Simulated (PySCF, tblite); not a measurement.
# C₄H₈F₃N: protonation, NMR shifts

Aim: compute the protonation, NMR shifts of C₄H₈F₃N (`CN(C)CC(F)(F)F`).

Computed with tblite 0.8.0 and PySCF 2.14.0 and routines of our own; the level stands in each step. Atoms count from 0.

## 1. The system as given

16 atoms, charge 0, multiplicity 1; geometry from: start built from the parent or by distance geometry.

## 2. Relaxing the molecule with GFN2-xTB

Job settings and geometry (Å):

```
{"job": {"kind": "relax", "xc": "GFN2-xTB", "basis": "xTB"}, "charge": 0, "multiplicity": 1}
C     -1.388700    -0.904300     0.046900
N     -0.712000     0.290600     0.530800
C     -0.815000     1.384900    -0.385800
C      0.720900     0.000400     0.844400
C      1.701400    -0.475000    -0.222700
F      1.305700    -1.632800    -0.817400
F      2.936000    -0.671400     0.282000
F      1.849200     0.462800    -1.205200
H     -1.297300    -1.741800     0.751100
H     -2.486400    -0.691900    -0.031300
H     -1.049300    -1.224600    -0.936300
H     -1.894000     1.670900    -0.492600
H     -0.314500     2.280600    -0.004000
H     -0.443000     1.145900    -1.394500
H      0.728100    -0.759600     1.655300
H      1.143500     0.883200     1.356500
```

On the command line:

```sh
> OMP_NUM_THREADS=1 python redox_run.py task.json out
```

This one command runs all jobs of the session in turn.

Standard output:

```text
step      E/eV     max force
  0    -809.96587    2.001
  1    -810.10079    0.565
  2    -810.12730    0.366
  3    -810.14719    0.239
  4    -810.15594    0.223
  5    -810.16341    0.208
  6    -810.16880    0.182
  7    -810.17172    0.157
  8    -810.17316    0.128
  9    -810.17408    0.107
 10    -810.17473    0.066
 11    -810.17520    0.056
 12    -810.17572    0.060
 13    -810.17648    0.089
 14    -810.17737    0.099
 15    -810.17803    0.064
 16    -810.17837    0.040
 17    -810.17858    0.034
 18    -810.17875    0.034
 19    -810.17889    0.027
 20    -810.17898    0.023
 21    -810.17907    0.023
 22    -810.17918    0.034
 23    -810.17930    0.036
 24    -810.17940    0.023
 25    -810.17946    0.017
 26    -810.17951    0.015
 27    -810.17955    0.015
 28    -810.17958    0.012
 29    -810.17961    0.012
 30    -810.17963    0.010
 31    -810.17965    0.012
 32    -810.17967    0.011
 33    -810.17969    0.012
 34    -810.17972    0.013
 35    -810.17976    0.019
 36    -810.17983    0.026
 37    -810.17989    0.023
 38    -810.17993    0.015
 39    -810.17995    0.011
 40    -810.17997    0.010
```

Hardware: 1 thread of Arm Neoverse N1, shared host.

Relaxation path: (not every step is listed)

| step | energy from step 0 (eV) | largest force (eV/Å) |
| --- | --- | --- |
| 0 | 0.0000 | 2.0014 |
| 1 | -0.1349 | 0.5650 |
| 2 | -0.1614 | 0.3659 |
| 3 | -0.1813 | 0.2385 |
| 4 | -0.1901 | 0.2226 |
| 5 | -0.1975 | 0.2082 |
| 6 | -0.2029 | 0.1820 |
| 7 | -0.2059 | 0.1567 |
| 8 | -0.2073 | 0.1285 |
| 10 | -0.2089 | 0.0657 |
| 12 | -0.2098 | 0.0603 |
| 14 | -0.2115 | 0.0990 |
| 16 | -0.2125 | 0.0396 |
| 18 | -0.2129 | 0.0339 |
| 20 | -0.2131 | 0.0226 |
| 22 | -0.2133 | 0.0341 |
| 24 | -0.2135 | 0.0231 |
| 26 | -0.2136 | 0.0152 |
| 28 | -0.2137 | 0.0116 |
| 30 | -0.2138 | 0.0105 |
| 32 | -0.2138 | 0.0111 |
| 34 | -0.2138 | 0.0134 |
| 35 | -0.2139 | 0.0194 |
| 36 | -0.2140 | 0.0257 |
| 37 | -0.2140 | 0.0230 |
| 38 | -0.2141 | 0.0148 |
| 39 | -0.2141 | 0.0107 |
| 40 | -0.2141 | 0.0095 |

Distances of close pairs at the start and the end, largest changes first:

| bond | before (Å) | after (Å) | change (Å) |
| --- | --- | --- | --- |
| N1–C3 | 1.495 | 1.435 | -0.061 |
| C2–H11 | 1.121 | 1.089 | -0.032 |
| C0–H9 | 1.121 | 1.089 | -0.031 |
| C4–F7 | 1.366 | 1.341 | -0.025 |
| C4–F5 | 1.360 | 1.341 | -0.019 |
| N1–C2 | 1.431 | 1.449 | +0.018 |
| C3–H14 | 1.111 | 1.095 | -0.016 |
| C3–C4 | 1.525 | 1.540 | +0.015 |

The next job starts from the end point, and lists it.

## 3. Infrared spectrum with GFN2-xTB

Job settings and geometry (Å):

```
{"job": {"kind": "ir", "xc": "GFN2-xTB", "basis": "xTB"}, "charge": 0, "multiplicity": 1}
C     -1.399938    -0.905382     0.033792
N     -0.656182     0.255947     0.479193
C     -0.829863     1.389758    -0.406361
C      0.698399    -0.005067     0.873320
C      1.696588    -0.460001    -0.207325
F      1.358578    -1.613480    -0.802075
F      2.909482    -0.660539     0.340634
F      1.872232     0.437557    -1.188350
H     -1.248872    -1.723488     0.735292
H     -2.457990    -0.645982     0.025976
H     -1.119490    -1.245137    -0.971310
H     -1.887724     1.649295    -0.418646
H     -0.269372     2.239551    -0.021849
H     -0.510301     1.192534    -1.437532
H      0.703450    -0.792149     1.634475
H      1.125806     0.904472     1.307944
```

Standard output:

```text
mode    cm-1     km/mol
  1      10.1      0.35
  2     107.2      1.76
  3     164.4      4.28
  4     231.7      0.01
  5     236.9      0.77
  6     277.0      5.10
  7     279.7      0.00
  8     373.3      3.56
  9     434.5      2.29
 10     442.9      6.14
 11     473.6      7.76
 12     491.5     16.58
 13     617.2     50.30
 14     776.9     14.45
 15     872.5     20.63
 16     913.4     29.89
 17    1038.6     49.58
 18    1051.1    294.97
 19    1071.0    138.19
 20    1073.6      9.16
 21    1082.2     27.80
 22    1147.8      9.69
 23    1160.6    145.01
 24    1183.3     63.27
 25    1288.5     13.99
 26    1302.9     16.10
 27    1303.3      3.54
 28    1418.6      0.01
 29    1420.7      1.35
 30    1436.4      6.41
 31    1475.5      1.47
 32    1485.5     14.54
 33    1496.5      7.11
 34    1505.4      4.34
 35    2902.2     13.50
 36    2905.8     97.09
 37    2960.3     13.42
 38    2960.7     13.75
 39    3013.2      2.22
 40    3016.8     51.15
 41    3029.4     31.80
 42    3029.8     35.46
ZPE 319.777  H(298)-E 345.858  G(298)-E 231.061 kJ/mol  S 385.03 J/(mol K)
```

Which atoms move in the most intense modes:

| cm⁻¹ | km/mol | atoms |
| --- | --- | --- |
| 617 | 50.3 | F6 33 %, C3 18 %, N1 13 %, C4 11 % |
| 1039 | 49.6 | H12 15 %, H8 15 %, C4 14 % |
| 1051 | 295.0 | C4 69 %, F6 21 % |
| 1071 | 138.2 | C4 22 % |
| 1161 | 145.0 | C4 62 % |
| 1183 | 63.3 | C4 27 %, H14 20 %, H15 20 %, N1 13 % |
| 2906 | 97.1 | H10 47 %, H13 46 % |
| 3017 | 51.1 | H11 61 %, H9 31 % |

## 4. Relaxing the molecule at PBE0-D3(BJ)/def2-SVP

The job, as its differences from that of step 3:

```diff
@@ -1,2 +1,2 @@
-{"job": {"kind": "ir", "xc": "GFN2-xTB", "basis": "xTB"}, "charge": 0, "multiplicity": 1}
+{"job": {"xc": "PBE0", "basis": "def2-SVP", "d3": "d3bj", "grid": 1, "kind": "geom"}, "charge": 0, "multiplicity": 1}
 C     -1.399938    -0.905382     0.033792
```

Standard output:

```text
step   0  E = -510.61678802  max force = 0.012852
step   1  E = -510.61838692  max force = 0.005895
step   2  E = -510.61863324  max force = 0.002249
step   3  E = -510.61872592  max force = 0.001398
step   4  E = -510.61881934  max force = 0.001118
step   5  E = -510.61884961  max force = 0.000581
step   6  E = -510.61886517  max force = 0.000349
step   7  E = -510.61886909  max force = 0.000283
optimisation converged
```

It took 2.2 min on 1 thread of Arm Neoverse N1, shared host; peak memory 0.62 GiB.

Relaxation path:

| step | energy from step 0 (eV) | largest force component (eV/Å) |
| --- | --- | --- |
| 0 | 0.0000 | 0.6609 |
| 1 | -0.0435 | 0.3031 |
| 2 | -0.0502 | 0.1156 |
| 3 | -0.0527 | 0.0719 |
| 4 | -0.0553 | 0.0575 |
| 5 | -0.0561 | 0.0299 |
| 6 | -0.0565 | 0.0179 |
| 7 | -0.0566 | 0.0146 |

Close pairs (by a distance rule), those that changed most:

| bond | before (Å) | after (Å) | change (Å) |
| --- | --- | --- | --- |
| C3–C4 | 1.540 | 1.522 | -0.018 |
| C2–H11 | 1.089 | 1.102 | +0.013 |
| C0–H9 | 1.089 | 1.102 | +0.013 |
| C0–H8 | 1.088 | 1.101 | +0.013 |
| C2–H12 | 1.088 | 1.101 | +0.013 |
| C2–H13 | 1.097 | 1.110 | +0.012 |
| C0–H10 | 1.097 | 1.110 | +0.012 |
| N1–C2 | 1.449 | 1.440 | -0.009 |

The final coordinates are the input of the step that follows.

| at the end point | value |
| --- | --- |
| point group (found at 0.08 Å tolerance) | Cs |
| rotational constants (GHz, main isotopes) | 3.315, 1.473, 1.318 |
| dipole moment (D) | 1.70 |

## 5. Harmonic vibrations (C4H8F3N): PBE0-D3(BJ)/def2-SVP

Job settings and geometry (Å):

```
{"job": {"xc": "PBE0", "basis": "def2-SVP", "d3": "d3bj", "grid": 2, "kind": "hessian"}, "charge": 0, "multiplicity": 1}
C     -1.371846    -0.969875    -0.038255
N     -0.633511     0.186147     0.400650
C     -0.884842     1.382558    -0.360360
C      0.701983    -0.027750     0.856497
C      1.750489    -0.385285    -0.186998
F      1.445323    -1.509905    -0.844728
F      2.940987    -0.571810     0.394516
F      1.897880     0.579975    -1.102668
H     -1.192381    -1.813391     0.645912
H     -2.451087    -0.745922    -0.015997
H     -1.121585    -1.311474    -1.063821
H     -1.964224     1.606290    -0.345217
H     -0.360710     2.236272     0.095902
H     -0.570133     1.325020    -1.422880
H      0.720672    -0.843054     1.599029
H      1.076327     0.878322     1.362182
```

Standard output:

```text
coarse grid: 13624 points
cycle   1  E = -510.4173852094  dE =  1.017e+00  |g| = 8.728e-01  |ddm| = 3.932e+00
cycle   2  E = -510.2979249520  dE =  1.195e-01  |g| = 1.242e+00  |ddm| = 1.512e+00
cycle   3  E = -510.5534159988  dE = -2.555e-01  |g| = 5.646e-02  |ddm| = 8.945e-01
cycle   4  E = -510.5539055317  dE = -4.895e-04  |g| = 3.021e-02  |ddm| = 7.007e-02
cycle   5  E = -510.5541128930  dE = -2.074e-04  |g| = 3.885e-03  |ddm| = 2.759e-02
cycle   6  E = -510.5541153669  dE = -2.474e-06  |g| = 1.531e-03  |ddm| = 4.706e-03
final grid: 133616 points
cycle   7  E = -510.6189005368  dE = -3.839e-05  |g| = 7.541e-03  |ddm| = 3.054e-02
cycle   8  E = -510.6188952664  dE =  5.270e-06  |g| = 9.364e-03  |ddm| = 1.516e-02
cycle   9  E = -510.6189136552  dE = -1.839e-05  |g| = 7.414e-04  |ddm| = 8.045e-03
cycle  10  E = -510.6189137528  dE = -9.761e-08  |g| = 1.862e-04  |ddm| = 6.726e-04
cycle  11  E = -510.6189137593  dE = -6.485e-09  |g| = 3.033e-05  |ddm| = 1.641e-04
cycle  12  E = -510.6189137595  dE = -1.888e-10  |g| = 9.463e-06  |ddm| = 4.596e-05
cycle  13  E = -510.6189137595  dE = -1.648e-11  |g| = 2.566e-06  |ddm| = 1.158e-05
converged SCF energy = -510.6189137595

mode    cm-1
  1      44.8
  2     130.5
  3     166.8
  4     232.7
  5     248.1
  6     274.2
  7     310.5
  8     352.6
  9     455.3
 10     469.8
 11     544.3
 12     550.9
 13     687.2
 14     849.8
 15     887.0
 16     954.8
 17    1086.9
 18    1112.3
 19    1119.6
 20    1156.9
 21    1173.4
 22    1224.9
 23    1306.6
 24    1310.2
 25    1367.8
 26    1393.0
 27    1417.8
 28    1428.5
 29    1428.7
 30    1446.6
 31    1452.1
 32    1479.1
 33    1487.6
 34    1509.7
 35    2986.3
 36    2992.5
 37    3062.8
 38    3085.6
 39    3089.1
 40    3127.0
 41    3142.8
 42    3143.8
ZPE 333.106  H(298)-E 358.099  G(298)-E 246.607 kJ/mol  S 373.95 J/(mol K)
```

Run time: 18 min. Hardware: 1 thread of Arm Neoverse N1, shared host; peak memory 2.2 GiB.

Zero-point energy 333.11 kJ/mol (xTB gave 319.78).

## 6. Single point (C4H8F3N): wB97X-D3(BJ)/def2-TZVP

Geometry: PBE0-D3(BJ)/def2-SVP.

The job, as its differences from that of step 5:

```diff
@@ -1,2 +1,2 @@
-{"job": {"xc": "PBE0", "basis": "def2-SVP", "d3": "d3bj", "grid": 2, "kind": "hessian"}, "charge": 0, "multiplicity": 1}
+{"job": {"kind": "sp", "xc": "wB97X", "basis": "def2-TZVP", "d3": "d3bj", "grid": 2}, "charge": 0, "multiplicity": 1}
 C     -1.371846    -0.969875    -0.038255
```

Standard output:

```text
coarse grid: 13624 points
cycle   1  E = -511.6959174571  dE =  1.358e+00  |g| = 9.784e-01  |ddm| = 2.907e+00
cycle   2  E = -511.6946424183  dE =  1.275e-03  |g| = 1.094e+00  |ddm| = 9.639e-01
cycle   3  E = -511.8628748900  dE = -1.682e-01  |g| = 4.792e-02  |ddm| = 4.342e-01
cycle   4  E = -511.8633506545  dE = -4.758e-04  |g| = 2.103e-02  |ddm| = 5.537e-02
cycle   5  E = -511.8634391647  dE = -8.851e-05  |g| = 3.857e-03  |ddm| = 2.354e-02
cycle   6  E = -511.8634439963  dE = -4.832e-06  |g| = 1.105e-03  |ddm| = 6.878e-03
final grid: 133616 points
cycle   7  E = -511.8578175036  dE = -9.705e-05  |g| = 7.164e-03  |ddm| = 4.086e-02
cycle   8  E = -511.8578192887  dE = -1.785e-06  |g| = 6.249e-03  |ddm| = 7.697e-03
cycle   9  E = -511.8578241305  dE = -4.842e-06  |g| = 6.538e-04  |ddm| = 2.622e-03
cycle  10  E = -511.8578241975  dE = -6.699e-08  |g| = 2.215e-04  |ddm| = 6.515e-04
cycle  11  E = -511.8578242094  dE = -1.193e-08  |g| = 2.898e-05  |ddm| = 2.900e-04
cycle  12  E = -511.8578242098  dE = -3.930e-10  |g| = 1.063e-05  |ddm| = 8.066e-05
converged SCF energy = -511.8578242098
```

Wall time 51 s (1 thread of Arm Neoverse N1, shared host); peak memory 1.3 GiB.

## 7. Optimising the geometry with GFN2-xTB

This step treats C₄H₉F₃N+, `C[NH+](C)CC(F)(F)F`.

Job settings and geometry (Å):

```
{"job": {"kind": "relax", "xc": "GFN2-xTB", "basis": "xTB"}, "charge": 1, "multiplicity": 1}
C     -1.355600    -0.976000    -0.043500
N     -0.644200     0.194800     0.377600
C     -0.867400     1.374900    -0.357200
C      0.699500    -0.013100     0.835900
C      1.747300    -0.389100    -0.175700
F      1.434300    -1.511600    -0.853500
F      2.941400    -0.566000     0.383500
F      1.909300     0.589000    -1.097600
H     -1.183400    -1.820200     0.644700
H     -2.460400    -0.748600    -0.010700
H     -1.128500    -1.315400    -1.070700
H     -1.972700     1.599600    -0.345300
H     -0.371900     2.238600     0.112500
H     -0.562700     1.323100    -1.431800
H      0.713200    -0.826100     1.599500
H      1.070000     0.880200     1.383200
H     -0.223200    -0.120600    -0.499800
```

Standard output:

```text
step      E/eV     max force
  0    -808.79620    4.013
  1    -809.28005    1.984
  2    -809.46965    1.554
  3    -809.83165    2.627
  4    -810.06987    2.112
  5    -810.34806    1.572
  6    -810.57180    1.016
  7    -810.70659    0.937
  8    -810.87247    0.864
  9    -810.97074    0.770
 10    -811.06899    0.886
 11    -811.18483    0.694
 12    -811.25379    0.709
 13    -811.31009    0.532
 14    -811.36881    0.565
 15    -811.40114    0.474
 16    -811.42803    0.354
 17    -811.44621    0.334
 18    -811.45987    0.264
 19    -811.47360    0.301
 20    -811.48863    0.266
 21    -811.50338    0.282
 22    -811.51534    0.269
 23    -811.52390    0.183
 24    -811.52945    0.138
 25    -811.53252    0.113
 26    -811.53428    0.106
 27    -811.53559    0.075
 28    -811.53669    0.067
 29    -811.53752    0.067
 30    -811.53807    0.061
 31    -811.53851    0.060
 32    -811.53906    0.075
 33    -811.53988    0.085
 34    -811.54112    0.097
 35    -811.54315    0.134
 36    -811.54711    0.195
 37    -811.55460    0.363
 38    -811.56643    0.449
 39    -811.60113    0.515
 40    -811.61818    0.667
 41    -811.64995    0.835
 42    -811.68058    0.404
 43    -811.70308    0.329
 44    -811.72033    0.906
 45    -811.74644    0.318
 46    -811.76047    0.295
 47    -811.78248    0.421
 48    -811.79129    0.296
 49    -811.80653    0.257
 50    -811.82385    0.253
 51    -811.83439    0.300
 52    -811.84137    0.256
 53    -811.84813    0.235
 54    -811.85304    0.342
 55    -811.85677    0.127
 56    -811.85833    0.090
 57    -811.86030    0.101
 58    -811.86142    0.111
 59    -811.86313    0.103
 60    -811.86475    0.112
 61    -811.86669    0.119
 62    -811.86895    0.132
 63    -811.87187    0.163
 64    -811.87535    0.198
 65    -811.87973    0.221
 66    -811.88445    0.236
 67    -811.88840    0.247
 68    -811.89163    0.185
 69    -811.89386    0.116
 70    -811.89596    0.065
 71    -811.89720    0.048
 72    -811.89794    0.071
 73    -811.89853    0.067
 74    -811.89914    0.070
 75    -811.89971    0.060
 76    -811.90014    0.052
 77    -811.90053    0.040
 78    -811.90093    0.045
 79    -811.90128    0.046
 80    -811.90150    0.036
 81    -811.90164    0.025
 82    -811.90176    0.021
 83    -811.90188    0.019
 84    -811.90196    0.018
 85    -811.90200    0.014
 86    -811.90204    0.012
 87    -811.90209    0.016
 88    -811.90215    0.023
 89    -811.90221    0.026
 90    -811.90230    0.023
 91    -811.90241    0.027
 92    -811.90256    0.036
 93    -811.90272    0.036
 94    -811.90293    0.039
 95    -811.90326    0.041
 96    -811.90382    0.058
 97    -811.90467    0.096
 98    -811.90584    0.128
 99    -811.90751    0.138
100    -811.90987    0.141
101    -811.91360    0.136
102    -811.91863    0.163
103    -811.91303    0.612
104    -811.91413    0.418
105    -811.92583    0.222
106    -811.93107    0.148
107    -811.93375    0.115
108    -811.93569    0.116
109    -811.93702    0.088
110    -811.93820    0.074
111    -811.93920    0.074
112    -811.93993    0.058
113    -811.94042    0.045
114    -811.94073    0.049
115    -811.94111    0.059
116    -811.94169    0.051
117    -811.94222    0.052
118    -811.94260    0.047
119    -811.94295    0.045
120    -811.94334    0.051
121    -811.94371    0.048
122    -811.94404    0.052
123    -811.94435    0.047
124    -811.94465    0.036
125    -811.94494    0.040
126    -811.94522    0.050
127    -811.94559    0.057
128    -811.94615    0.063
129    -811.94706    0.069
130    -811.94822    0.073
131    -811.94938    0.084
132    -811.95026    0.129
133    -811.95087    0.124
134    -811.95192    0.108
135    -811.95313    0.130
136    -811.95422    0.088
137    -811.95489    0.068
138    -811.95550    0.055
139    -811.95602    0.049
140    -811.95632    0.114
141    -811.95700    0.052
142    -811.95746    0.043
143    -811.95802    0.052
144    -811.95824    0.050
145    -811.95871    0.047
146    -811.95896    0.031
147    -811.95908    0.058
148    -811.95922    0.034
149    -811.95930    0.027
150    -811.95942    0.028
151    -811.95951    0.025
152    -811.95960    0.021
153    -811.95966    0.018
154    -811.95971    0.012
155    -811.95974    0.009
```

Along the way: (not every step is listed)

| step | energy from step 0 (eV) | largest force (eV/Å) |
| --- | --- | --- |
| 0 | 0.0000 | 4.0130 |
| 1 | -0.4838 | 1.9843 |
| 2 | -0.6735 | 1.5544 |
| 3 | -1.0354 | 2.6274 |
| 4 | -1.2737 | 2.1123 |
| 5 | -1.5519 | 1.5718 |
| 6 | -1.7756 | 1.0159 |
| 7 | -1.9104 | 0.9374 |
| 8 | -2.0763 | 0.8643 |
| 22 | -2.7191 | 0.2686 |
| 36 | -2.7509 | 0.1949 |
| 50 | -3.0276 | 0.2528 |
| 64 | -3.0792 | 0.1981 |
| 78 | -3.1047 | 0.0448 |
| 92 | -3.1064 | 0.0364 |
| 106 | -3.1349 | 0.1483 |
| 120 | -3.1471 | 0.0513 |
| 134 | -3.1557 | 0.1079 |
| 148 | -3.1630 | 0.0343 |
| 150 | -3.1632 | 0.0281 |
| 151 | -3.1633 | 0.0250 |
| 152 | -3.1634 | 0.0212 |
| 153 | -3.1635 | 0.0181 |
| 154 | -3.1635 | 0.0124 |
| 155 | -3.1635 | 0.0088 |

Distances of close pairs at the start and the end, largest changes first:

| bond | before (Å) | after (Å) | change (Å) |
| --- | --- | --- | --- |
| N1–C2 | 1.408 | 1.479 | +0.071 |
| N1–C3 | 1.435 | 1.480 | +0.045 |
| C0–N1 | 1.433 | 1.477 | +0.044 |
| C3–C4 | 1.504 | 1.544 | +0.040 |
| C0–H9 | 1.128 | 1.089 | -0.040 |
| C2–H11 | 1.128 | 1.089 | -0.039 |
| C2–H13 | 1.118 | 1.088 | -0.030 |
| C4–F7 | 1.354 | 1.331 | -0.023 |

The final coordinates are the input of the step that follows.

## 8. Harmonic vibrations with GFN2-xTB

Job settings and geometry (Å):

```
{"job": {"kind": "ir", "xc": "GFN2-xTB", "basis": "xTB"}, "charge": 1, "multiplicity": 1}
C     -1.683296    -0.865340     0.122233
N     -0.439361    -0.209484    -0.330361
C     -0.702120     1.192922    -0.720180
C      0.614729    -0.319049     0.702469
C      2.018032    -0.008541     0.138379
F      2.130939    -0.537994    -1.090250
F      2.955563    -0.523555     0.909615
F      2.231656     1.299700     0.021135
H     -1.509673    -1.918394     0.336211
H     -2.051578    -0.376904     1.022959
H     -2.445356    -0.791496    -0.651377
H     -1.058034     1.755045     0.142045
H      0.195342     1.671516    -1.107338
H     -1.464852     1.222709    -1.496111
H      0.651616    -1.341203     1.094569
H      0.410130     0.371138     1.527392
H     -0.108789    -0.707656    -1.170294
```

Standard output:

```text
mode    cm-1     km/mol
  1      32.3      2.62
  2      89.6      2.06
  3     164.1      9.12
  4     213.7      0.60
  5     246.3      0.80
  6     293.8      2.35
  7     326.4     11.72
  8     352.5      2.53
  9     423.5      8.26
 10     444.0      2.01
 11     470.3      8.08
 12     504.7     10.32
 13     609.0     33.33
 14     824.8     12.88
 15     873.1      0.13
 16     913.2     27.11
 17     999.1     29.34
 18    1002.1     32.66
 19    1025.2      6.08
 20    1045.4     77.94
 21    1096.2    165.24
 22    1137.4    160.53
 23    1158.3    136.48
 24    1169.0    184.35
 25    1199.2      1.06
 26    1224.8      9.67
 27    1274.0     67.58
 28    1302.4     66.43
 29    1332.6      5.15
 30    1407.7     20.20
 31    1414.1     23.98
 32    1427.3     15.19
 33    1441.0     17.41
 34    1446.2     14.12
 35    1454.6     45.54
 36    1462.0     45.45
 37    2976.2      4.33
 38    2982.8      3.39
 39    3053.2      0.41
 40    3055.0      0.03
 41    3056.1      0.63
 42    3058.6      1.30
 43    3062.1      0.89
 44    3068.4      1.62
 45    3149.7     47.14
ZPE 354.464  H(298)-E 380.521  G(298)-E 266.792 kJ/mol  S 381.45 J/(mol K)
```

Hardware: 1 thread of Arm Neoverse N1, shared host.

Which atoms move in the most intense modes:

| cm⁻¹ | km/mol | atoms |
| --- | --- | --- |
| 1045 | 77.9 | C4 20 %, H14 18 %, H15 12 %, H8 10 % |
| 1096 | 165.2 | C4 44 % |
| 1137 | 160.5 | C4 63 %, H15 12 % |
| 1158 | 136.5 | C4 25 %, N1 13 %, H16 11 % |
| 1169 | 184.3 | C4 43 %, N1 12 % |
| 1274 | 67.6 | H16 54 %, N1 11 % |
| 1302 | 66.4 | H16 36 %, H14 27 %, N1 19 % |
| 3150 | 47.1 | H16 92 % |

[end of part 1 of 3]
